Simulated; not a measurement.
Write a Python script for the DFT code, driven from Python that makes a rigid torsion scan of CH₄FOSb, SMILES C[O][SbH][F]. Level of theory (for the species named): r2scan0, def2-SVP basis, multiplicity 1.

| atom | x (Å) | y (Å) | z (Å) |
| --- | --- | --- | --- |
| C | -0.8507 | 0.7797 | 0.1254 |
| O | 0.4468 | 0.5594 | 0.3755 |
| Sb | 0.9979 | -0.9302 | -0.8931 |
| F | 2.8831 | -1.0593 | 0.0147 |
| H | -1.2411 | 1.6314 | 0.7664 |
| H | -1.0348 | 1.1767 | -0.9383 |
| H | -1.4920 | -0.0733 | 0.3197 |
| H | 0.3830 | -2.1416 | 0.1741 |

`torsion.py`:
```python
"""Energy of CH4FOSb as one group turns about a bond."""

from dataclasses import dataclass
import warnings

import dft
from ase import Atoms


@dataclass(frozen=True)
class Settings:
    basis_set: str = "def2-SVP"
    functional: str = "r2scan0"
    fmax: float = 0.02


opts = Settings()


def main() -> None:
    warnings.simplefilter("ignore", dft.DeckWarning)

    atoms = Atoms(["C", "O", "Sb", "F", "H", "H", "H", "H"], positions=[
        [-0.8507, 0.7797, 0.1254],
        [0.4468, 0.5594, 0.3755],
        [0.9979, -0.9302, -0.8931],
        [2.8831, -1.0593, 0.0147],
        [-1.2411, 1.6314, 0.7664],
        [-1.0348, 1.1767, -0.9383],
        [-1.492, -0.0733, 0.3197],
        [0.383, -2.1416, 0.1741],
    ])

    # relax first, so that the scan starts from a minimum
    first = (
        dft.Crystal.molecule_from_ase(atoms).calculation()
        .basis(gaussian=opts.basis_set)
        .functional(opts.functional)
        .relax(force_tolerance=opts.fmax, max_steps=80)  # relax until the tolerances are met
    )
    atoms.positions = first.run(threads=1).report["positions_ang"]

    start = atoms.get_dihedral(2, 1, 0, 4)
    energies = {}
    for turn in range(0, 121, 15):
        turned = atoms.copy()
        turned.set_dihedral(2, 1, 0, 4, start + turn, indices=[0, 4, 5, 6])
        model = dft.Crystal.molecule_from_ase(turned).calculation()
        model = model.basis(gaussian=opts.basis_set)
        model = model.functional(opts.functional)
        energies[round((start + turn) % 360)] = model.run(threads=1).report["free_energy_ev"]
    floor = min(energies.values())
    print("dihedral Sb2-O1-C0-H4 (deg)   E - E(min) (kcal/mol)")
    for angle, e in sorted(energies.items()):
        print(f"{angle:8d} {23.060548 * (e - floor):14.3f}  " + "#" * int(30 * (e - floor) / max(max(energies.values()) - floor, 1e-9)))


if __name__ == "__main__":
    main()
```

Running `python torsion.py` prints:
```text
dihedral Sb2-O1-C0-H4 (deg)   E - E(min) (kcal/mol)
     176          0.000
     191          0.106  ##
     206          0.418  ###########
     221          0.829  #####################
     236          1.126  #############################
     251          1.130  ##############################
     266          0.895  #######################
     281          0.650  #################
     296          0.583  ###############
```

Notes:
- The scan is rigid and the energies are electronic, in a modest basis. With rigid groups the curve can differ much from the relaxed path, the start wasn't checked as a minimum of this torsion, and equivalent turns needn't return to the same energy.
- def2 sets replace the cores of elements past krypton by effective core potentials.
- Hardware and time: 2.9 min on 1 thread of Arm Neoverse V2 (shared host), peak memory 0.27 GiB.

(A comment or docstring line of the script was reworded after the run, the code is as it ran.)
